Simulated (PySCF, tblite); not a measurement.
# CH₁₃B₃Si₃: geometry, infrared bands and NMR shifts

Aim: predict the infrared bands and NMR shifts of CH₁₃B₃Si₃ (`BB[Si@H](B)C[SiH2][SiH3]`).

The runs use tblite 0.8.0 and PySCF 2.14.0, with density-fitted response routines of our own; the level of theory stands in each step. All values are computed, except where a source is named. Atoms count from 0, in the outputs and in this text.

## 1. The molecule as given

20 atoms, charge 0, multiplicity 1; geometry from: force field or distance geometry start.

Bonds of the start (Å): B0–B1 1.66, B1–Si2 1.93, Si2–B3 1.93, Si2–C4 1.88, C4–Si5 1.87, Si5–Si6 2.23, B0–H7 1.19, B0–H8 1.18, B1–H9 1.19, Si2–H10 1.47, B3–H11 1.19, B3–H12 1.18, C4–H13 1.12, C4–H14 1.11, Si5–H15 1.46, Si5–H16 1.48, Si6–H17 1.47, Si6–H18 1.47, Si6–H19 1.48.

## 2. Optimising the geometry with GFN2-xTB

What the job is given:

```
{"job": {"kind": "relax", "xc": "GFN2-xTB", "basis": "xTB"}, "charge": 0, "multiplicity": 1}
B      2.997500     0.872900     0.370600
B      1.819100     0.144900     1.281100
Si     0.506900    -1.009300     0.457100
B      1.385000    -2.530800    -0.344500
C     -0.427700    -0.080500    -0.877200
Si    -1.371200     1.371000    -0.170300
Si    -3.008000     0.663000     1.166800
H      3.787000     1.592000     0.886500
H      3.030500     0.690300    -0.793900
H      1.772700     0.338900     2.458000
H     -0.449500    -1.485200     1.471800
H      0.747200    -3.366800    -0.891000
H      2.557300    -2.627500    -0.278500
H      0.303400     0.293500    -1.638600
H     -1.145500    -0.757700    -1.378100
H     -1.961000     2.145300    -1.257000
H     -0.449000     2.242700     0.590600
H     -3.791800     1.808000     1.639000
H     -3.881200    -0.254800     0.428900
H     -2.426700    -0.039200     2.333300
```

On the command line:

```sh
$ OMP_NUM_THREADS=1 python probes_run.py task.json out
```

The driver reads the jobs from task.json and runs them one after another.

What it wrote:

```text
step      E/eV     max force
  0    -476.69099    1.389
  1    -476.78023    0.455
  2    -476.82056    0.396
  3    -476.85372    0.563
  4    -476.90492    0.504
  5    -476.93296    0.421
  6    -476.95046    0.270
  7    -476.96243    0.239
  8    -476.97199    0.213
  9    -476.98112    0.300
 10    -476.98794    0.264
 11    -476.99243    0.163
 12    -476.99617    0.152
 13    -476.99956    0.130
 14    -477.00269    0.144
 15    -477.00623    0.168
 16    -477.01070    0.183
 17    -477.01654    0.254
 18    -477.02474    0.256
 19    -477.03749    0.347
 20    -477.05772    0.518
 21    -477.09220    0.646
 22    -477.15103    0.733
 23    -477.22514    0.769
 24    -477.27388    0.684
 25    -477.30019    1.006
 26    -477.36071    0.523
 27    -477.39810    0.326
 28    -477.45234    0.484
 29    -477.47609    0.510
 30    -477.49813    0.425
 31    -477.52098    0.327
 32    -477.53736    0.331
 33    -477.54781    0.285
 34    -477.55532    0.216
 35    -477.56025    0.195
 36    -477.56411    0.151
 37    -477.56828    0.157
 38    -477.57086    0.179
 39    -477.57427    0.158
 40    -477.57648    0.085
 41    -477.57806    0.078
 42    -477.57913    0.085
 43    -477.58006    0.077
 44    -477.58085    0.057
 45    -477.58150    0.055
 46    -477.58207    0.059
 47    -477.58273    0.075
 48    -477.58358    0.061
 49    -477.58453    0.073
 50    -477.58547    0.071
 51    -477.58646    0.091
 52    -477.58760    0.099
 53    -477.58886    0.072
 54    -477.59002    0.074
 55    -477.59097    0.080
 56    -477.59192    0.078
 57    -477.59309    0.080
 58    -477.59449    0.097
 59    -477.59585    0.103
 60    -477.59688    0.080
 61    -477.59764    0.068
 62    -477.59829    0.061
 63    -477.59894    0.061
 64    -477.59961    0.059
 65    -477.60022    0.063
 66    -477.60075    0.065
 67    -477.60126    0.070
 68    -477.60183    0.058
 69    -477.60260    0.069
 70    -477.60348    0.074
 71    -477.60423    0.083
 72    -477.60504    0.074
 73    -477.60573    0.061
 74    -477.60628    0.041
 75    -477.60675    0.056
 76    -477.60731    0.071
 77    -477.60800    0.069
 78    -477.60874    0.058
 79    -477.60930    0.044
 80    -477.60967    0.036
 81    -477.60996    0.051
 82    -477.61027    0.049
 83    -477.61069    0.050
 84    -477.61121    0.054
 85    -477.61183    0.054
 86    -477.61242    0.061
 87    -477.61290    0.044
 88    -477.61341    0.043
 89    -477.61413    0.065
 90    -477.61499    0.081
 91    -477.61583    0.085
 92    -477.61630    0.063
 93    -477.61686    0.065
 94    -477.61738    0.063
 95    -477.61862    0.096
 96    -477.62000    0.117
 97    -477.62144    0.108
 98    -477.62257    0.083
 99    -477.62352    0.106
100    -477.62466    0.092
101    -477.62588    0.074
102    -477.62805    0.142
103    -477.62885    0.088
104    -477.62969    0.062
105    -477.63223    0.174
106    -477.63382    0.089
107    -477.63631    0.200
108    -477.64012    0.224
109    -477.64206    0.184
110    -477.64419    0.161
111    -477.64618    0.085
112    -477.64732    0.144
113    -477.64835    0.132
114    -477.64947    0.148
115    -477.65118    0.076
116    -477.65256    0.161
117    -477.65431    0.108
118    -477.65563    0.101
119    -477.65783    0.096
120    -477.65908    0.103
121    -477.66029    0.094
122    -477.66110    0.062
123    -477.66169    0.081
124    -477.66223    0.057
125    -477.66321    0.052
126    -477.66388    0.045
127    -477.66439    0.045
128    -477.66472    0.043
129    -477.66515    0.044
130    -477.66559    0.068
131    -477.66613    0.064
132    -477.66668    0.045
133    -477.66758    0.039
134    -477.66808    0.059
135    -477.66917    0.083
136    -477.67002    0.069
137    -477.67062    0.050
138    -477.67078    0.062
139    -477.67094    0.024
140    -477.67101    0.018
141    -477.67110    0.021
142    -477.67117    0.021
143    -477.67130    0.019
144    -477.67140    0.017
145    -477.67144    0.016
146    -477.67148    0.014
147    -477.67152    0.014
148    -477.67159    0.017
149    -477.67169    0.025
150    -477.67184    0.030
151    -477.67197    0.025
152    -477.67204    0.018
153    -477.67207    0.015
154    -477.67210    0.015
155    -477.67214    0.018
156    -477.67221    0.022
157    -477.67229    0.029
158    -477.67238    0.027
159    -477.67246    0.019
160    -477.67253    0.017
161    -477.67258    0.017
162    -477.67264    0.019
163    -477.67270    0.020
164    -477.67277    0.027
165    -477.67284    0.026
166    -477.67291    0.020
167    -477.67296    0.015
168    -477.67299    0.011
169    -477.67301    0.009
```

The steps of the relaxation: (not every step is listed)

```csv
step,energy from step 0 (eV),largest force (eV/Å)
0,0.0000,1.3887
1,-0.0892,0.4555
2,-0.1296,0.3961
3,-0.1627,0.5635
4,-0.2139,0.5044
5,-0.2420,0.4208
6,-0.2595,0.2705
7,-0.2714,0.2386
8,-0.2810,0.2134
23,-0.5342,0.7692
38,-0.8799,0.1789
53,-0.8979,0.0720
68,-0.9108,0.0584
83,-0.9197,0.0504
98,-0.9316,0.0830
113,-0.9574,0.1320
128,-0.9737,0.0433
143,-0.9803,0.0193
158,-0.9814,0.0266
164,-0.9818,0.0267
165,-0.9819,0.0264
166,-0.9819,0.0203
167,-0.9820,0.0154
168,-0.9820,0.0108
169,-0.9820,0.0087
```

Close pairs (by a distance rule), those that changed most:

```csv
bond,before (Å),after (Å),change (Å)
Si5–Si6,2.229,2.306,+0.077
B0–B1,1.658,1.590,-0.067
B1–Si2,1.932,1.989,+0.057
Si2–C4,1.875,1.929,+0.053
C4–Si5,1.870,1.902,+0.032
C4–H13,1.120,1.091,-0.029
Si2–B3,1.931,1.954,+0.023
Si2–H10,1.473,1.495,+0.022
```

The end geometry stands in the next job.

## 3. Vibrational analysis with GFN2-xTB

What the job is given:

```
{"job": {"kind": "ir", "xc": "GFN2-xTB", "basis": "xTB"}, "charge": 0, "multiplicity": 1}
B      2.820704     0.935953     0.491072
B      2.018193    -0.153063     1.327387
Si     0.546501    -1.126808     0.409815
B      1.388839    -2.685728    -0.412621
C     -0.357103     0.001172    -0.867285
Si    -1.314109     1.483037    -0.156894
Si    -3.073437     0.805940     1.171415
H      2.555958     2.081550     0.476260
H      3.711666     0.647789    -0.223855
H      2.214092    -0.526707     2.421356
H     -0.549636    -1.464773     1.369083
H      1.480938    -3.706893     0.151871
H      1.898438    -2.622935    -1.465199
H      0.385563     0.366055    -1.578376
H     -1.050880    -0.608690    -1.448706
H     -1.771432     2.311547    -1.290492
H     -0.359496     2.333086     0.574379
H     -4.102723     1.842740     1.310086
H     -3.777144    -0.373493     0.654509
H     -2.670080     0.470901     2.540737
```

What it wrote:

```text
mode    cm-1     km/mol
  1      22.1      0.01
  2      34.9      0.17
  3      40.6      0.32
  4      65.7      0.02
  5      84.2      0.09
  6     101.7      0.83
  7     116.4      0.20
  8     139.4      1.59
  9     156.1      0.45
 10     205.2      0.15
 11     212.7      3.01
 12     326.3      0.13
 13     366.7     50.93
 14     410.2      0.19
 15     433.7     39.75
 16     462.8      3.11
 17     466.6      0.89
 18     534.7     18.31
 19     552.4     42.28
 20     576.5     13.89
 21     584.5     82.84
 22     646.3    120.51
 23     657.3     17.76
 24     682.0     49.46
 25     702.9    100.31
 26     719.0     39.83
 27     734.7    236.74
 28     739.2    535.13
 29     752.1     82.08
 30     789.5    222.76
 31     799.7    235.77
 32     820.9    183.74
 33     826.2     52.22
 34     832.3    138.53
 35     861.2     43.74
 36     988.7      7.73
 37    1020.6      3.60
 38    1126.2     45.04
 39    1172.7      8.39
 40    1185.7     54.87
 41    1462.1      0.11
 42    2003.1    376.84
 43    2131.5    340.86
 44    2168.2    134.06
 45    2213.1    455.50
 46    2218.6    419.63
 47    2227.2    178.95
 48    2566.8    124.80
 49    2590.4    110.43
 50    2621.1     87.66
 51    2632.7     91.90
 52    2661.0    117.76
 53    2954.0     40.22
 54    2965.3     19.27
```

Which atoms move in the most intense modes:

```csv
cm⁻¹,km/mol,atoms
735,236.7,"H12 15 %, H11 14 %, B3 11 %"
739,535.1,H10 39 %
790,222.8,"H15 16 %, H18 15 %, H19 15 %, C4 14 %"
800,235.8,"C4 34 %, Si5 15 %"
2003,376.8,H10 97 %
2132,340.9,H15 91 %
2213,455.5,"H17 50 %, H18 44 %"
2219,419.6,"H18 43 %, H17 36 %, H19 16 %"
```

## 4. Nuclear shieldings: PBE0/pcSseg-1

Settings changed since step 3:

```diff
@@ -1,2 +1,2 @@
-{"job": {"kind": "ir", "xc": "GFN2-xTB", "basis": "xTB"}, "charge": 0, "multiplicity": 1}
+{"job": {"kind": "nmr", "xc": "PBE0", "basis": "pcSseg-1"}, "charge": 0, "multiplicity": 1}
 B      2.820704     0.935953     0.491072
```

Level: GIAO PBE0/pcSseg-1 NMR shielding, non-relativistic, gas phase.

What it wrote:

```text
coarse grid: 17280 points
cycle   1  E = -988.1869261880  dE =  5.494e-03  |g| = 3.635e-01  |ddm| = 3.885e+00
cycle   2  E = -988.1772446976  dE =  9.681e-03  |g| = 4.109e-01  |ddm| = 7.403e-01
cycle   3  E = -988.2240132204  dE = -4.677e-02  |g| = 6.025e-02  |ddm| = 4.689e-01
cycle   4  E = -988.2250628348  dE = -1.050e-03  |g| = 1.720e-02  |ddm| = 1.004e-01
cycle   5  E = -988.2251629337  dE = -1.001e-04  |g| = 3.794e-03  |ddm| = 2.842e-02
cycle   6  E = -988.2251681053  dE = -5.172e-06  |g| = 7.595e-04  |ddm| = 7.752e-03
final grid: 150448 points
cycle   7  E = -988.2599241843  dE = -4.222e-05  |g| = 5.654e-03  |ddm| = 3.339e-02
cycle   8  E = -988.2599213673  dE =  2.817e-06  |g| = 6.568e-03  |ddm| = 1.337e-02
cycle   9  E = -988.2599338067  dE = -1.244e-05  |g| = 8.502e-04  |ddm| = 7.614e-03
cycle  10  E = -988.2599340210  dE = -2.143e-07  |g| = 1.674e-04  |ddm| = 1.118e-03
cycle  11  E = -988.2599340295  dE = -8.566e-09  |g| = 4.621e-05  |ddm| = 2.866e-04
cycle  12  E = -988.2599340303  dE = -7.246e-10  |g| = 1.369e-05  |ddm| = 8.743e-05
converged SCF energy = -988.2599340303

GIAO shielding tensors (ppm)
atom      isotropic    diamagn.    paramagn.     s11        s22        s33       span
  0 B        0.614     195.522    -194.908   -128.598      3.860    126.580    255.178
  1 B      -28.680     202.256    -230.936   -171.960    -40.620    126.539    298.499
  2 Si     396.345     883.655    -487.310    364.346    406.409    418.281     53.934
  3 B      -17.938     197.547    -215.485   -146.554    -52.502    145.243    291.797
  4 C      194.905     259.483     -64.579    181.892    192.172    210.650     28.758
  5 Si     423.105     881.243    -458.137    395.997    400.263    473.056     77.059
  6 Si     468.855     880.153    -411.298    453.106    471.861    481.599     28.493
  7 H       21.786      29.433      -7.646      9.323     24.942     31.095     21.772
  8 H       21.877      29.341      -7.464     10.045     24.576     31.010     20.964
  9 H       18.770      30.483     -11.713      2.510     25.290     28.509     25.999
 10 H       26.922      31.612      -4.690     21.999     27.417     31.349      9.350
 11 H       20.980      30.080      -9.100      7.890     27.068     27.982     20.093
 12 H       20.992      30.503      -9.511      6.856     27.540     28.580     21.725
 13 H       31.475      34.308      -2.833     26.093     28.256     40.077     13.983
 14 H       31.688      33.597      -1.909     27.166     29.386     38.512     11.345
 15 H       27.379      29.475      -2.096     23.370     25.496     33.271      9.901
 16 H       27.593      30.750      -3.158     24.195     26.063     32.520      8.325
 17 H       28.358      28.394      -0.036     24.879     25.646     34.548      9.669
 18 H       28.412      29.379      -0.967     25.055     26.705     33.476      8.421
 19 H       28.180      29.476      -1.296     24.619     26.548     33.374      8.755
```

Wall time 49 s (1 thread of Arm Neoverse V2, shared host); peak memory 0.92 GiB.

The references, computed at this level on geometries of the same kind, shield at (ppm): 1H TMS 31.72, 13C TMS 186.9, 29Si TMS 349.2, 11B BF3·OEt2 100.1. Their shielding less the atom's gives the shift. The references are single molecules in the gas phase. Atoms listed in one row are averaged.

```csv
atoms,environment,σ (ppm),δ (ppm),δ scaled to CDCl3
C4,sp3 CH2 bonded to 2 Si,194.9,-8.0,-9.7
H9,"hydrogen on a boron bonded to B, Si",18.77,12.95,–
"H11, H12",hydrogen on a boron bonded to Si,20.99,10.73,–
"H7, H8",hydrogen on a boron bonded to B,21.83,9.89,–
H10,"hydrogen on a silicon bonded to C, 2 B",26.92,4.80,–
H15,"hydrogen on a silicon bonded to C, Si",27.38,4.34,–
H16,"hydrogen on a silicon bonded to C, Si",27.59,4.12,–
"H17, H18, H19",hydrogen on a silicon bonded to Si,28.32,3.40,–
H13,hydrogen on an sp3 CH2 bonded to 2 Si,31.48,0.24,0.33
H14,hydrogen on an sp3 CH2 bonded to 2 Si,31.69,0.03,0.13
B1,"boron bonded to B, Si, H",-28.7,128.7,–
B3,"boron bonded to Si, 2 H",-17.9,118.0,–
B0,"boron bonded to B, 2 H",0.6,99.5,–
Si2,"silicon bonded to C, 2 B, H",396.3,-47.2,–
Si5,"silicon bonded to C, Si, 2 H",423.1,-73.9,–
Si6,"silicon bonded to Si, 3 H",468.9,-119.7,–
```

The scaled column applies a straight-line fit of computed shieldings to shifts measured in CDCl3 (root-mean-square error 0.16 ppm for H, 1.9 ppm for C).

Charges from the same density, by scheme (e):

```
atoms  Mulliken    IAO  Hirshfeld  ESP fit
   B0     -0.03  -0.11       0.06     0.11
   B1     -0.25  -0.21       0.03     0.05
  Si2      0.34   0.62       0.23     0.19
   B3     -0.11  -0.19       0.09     0.32
   C4     -0.83  -0.78      -0.24    -0.41
  Si5      0.31   0.46       0.25     0.39
  Si6      0.18   0.27       0.21     0.12
```

Mayer bond orders: B0–B1 1.10, B1–Si2 0.94, Si2–B3 1.00, Si2–C4 0.89, C4–Si5 0.92, Si5–Si6 0.92.

## 5. Results

| quantity | value |
| --- | --- |
| strongest single infrared mode (GFN2-xTB) | 739 cm⁻¹, 535 km/mol |
| zero-point energy (GFN2-xTB) | 79.1 kcal/mol |
| 13C shifts against TMS (PBE0/pcSseg-1) | -8.0 ppm |
| 1H shifts against TMS (PBE0/pcSseg-1, means over atoms taken as alike) | 12.95, 10.73, 9.89, 4.80, 4.34, 4.12, 3.40, 0.24, 0.03 ppm |
| 11B shifts against BF3·OEt2 (PBE0/pcSseg-1) | 128.7, 118.0, 99.5 ppm |
| 29Si shifts against TMS (PBE0/pcSseg-1) | -47.2, -73.9, -119.7 ppm |

What this shows: The optimisation took 169 steps and gained 0.982 eV; among the close pairs (by a distance rule), Si5–Si6 changed most, from 2.229 to 2.306 Å. No mode is imaginary among the 54: a minimum at this level. The strongest single mode, at 739 cm⁻¹, is spread over many atoms; the largest shares are those of H10. GFN2-xTB is a fitted tight-binding method: band positions and strengths are rough. Its intensities can rank the bands wrongly.
